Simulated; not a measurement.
This script for an atomisation energy of C₃H₆N, SMILES [CH2]CC=N with the program through its Python package holds a mistake.

`tae.py`
```python
from collections import Counter

import dft as az

BASIS_SET = "6-31G*"
FUNCTIONAL = "B3LYP"


def single_point(molecule, charge=0, unpaired=0):
    calc = molecule.basis(gaussian=BASIS_SET).functional(FUNCTIONAL)
    if charge:
        calc = calc.charge(charge)
    if unpaired:
        calc = calc.spin("collinear", total=unpaired)
    return calc.run(threads=1, backend="cpu").report["free_energy_ev"]

molecule = (
    az.Crystal.molecule()
    .atom("C", [-1.2738, 0.7145, 0.0415])
    .atom("C", [-0.4809, -0.5399, -0.3027])
    .atom("C", [0.8607, -0.5397, 0.3752])
    .atom("N", [1.7888, 0.2768, 0.0245])
    .atom("H", [-1.4294, 0.7934, 1.1387])
    .atom("H", [-0.7642, 1.6256, -0.3377])
    .atom("H", [-0.3476, -0.6077, -1.4034])
    .atom("H", [-1.0586, -1.4272, 0.032])
    .atom("H", [1.0605, -1.2633, 1.1588])
    .atom("H", [1.6446, 0.9674, -0.7269])
)

unpaired = {"C": 2, "N": 3, "H": 1}
counts = Counter(site.symbol for site in molecule.cartesian_sites)
atom_energy = {s: single_point(az.Crystal.molecule().atom(s, (0, 0, 0)), 0, unpaired[s]) for s in counts}
whole = single_point(molecule, 0, 1)
for s, e in atom_energy.items():
    print(f"{s:2s} x{counts[s]}  {e:14.5f} eV")
print(f"C3H6N: {whole:.5f} eV")
split = sum(counts[s] * e for s, e in atom_energy.items()) - whole
print(f"atomisation energy (no zero-point term): {96.485332 * split:.1f} kJ/mol, {split / sum(counts.values()):.3f} eV an atom")
```

```console
$ python tae.py
Traceback (most recent call last):
  File "tae.py", line 33, in <module>
    atom_energy = {s: single_point(az.Crystal.molecule().atom(s, (0, 0, 0)), 0, unpaired[s]) for s in counts}
                      ~~~~~~~~~~~~^^^^^^^^^^^^^^^^^^^^^^^^^^^^^^^^^^^^^^^^^^^^^^^^^^^^^^^^^^
  File "tae.py", line 10, in single_point
    calc = molecule.basis(gaussian=BASIS_SET).functional(FUNCTIONAL)
           ^^^^^^^^^^^^^^
AttributeError: 'Crystal' object has no attribute 'basis'
$ echo $?
1
```

Find the fault and give the corrected script.

The fault: settings are called on the crystal, without .calculation(). Mended:

```diff
--- before
+++ after
@@ -9,3 +9,3 @@
 def single_point(molecule, charge=0, unpaired=0):
-    calc = molecule.basis(gaussian=BASIS_SET).functional(FUNCTIONAL)
+    calc = molecule.calculation().basis(gaussian=BASIS_SET).functional(FUNCTIONAL)
     if charge:
```

After the fix:

```console
$ python tae.py
C  x3     -1029.84974 eV
N  x1     -1485.31962 eV
H  x6       -13.61312 eV
C3H6N: -4695.98664 eV
atomisation energy (no zero-point term): 3805.3 kJ/mol, 3.944 eV an atom
```

What to keep in mind:
- Total energies depend on the basis set; only differences at equal settings carry meaning.
- The geometry is a force-field or estimated start, not a minimum of this method, and the basis set is short of its limit. All parts are taken at fixed geometry, without zero-point energy.
- The species is open-shell (spin multiplicity 2).
- b3lyp holds the VWN-RPA fit, as in Gaussian; the form of ORCA and Turbomole is b3lyp5.
- The whole script took 7 s on 1 thread of Arm Neoverse N1, on a shared host, peak memory 0.22 GiB.
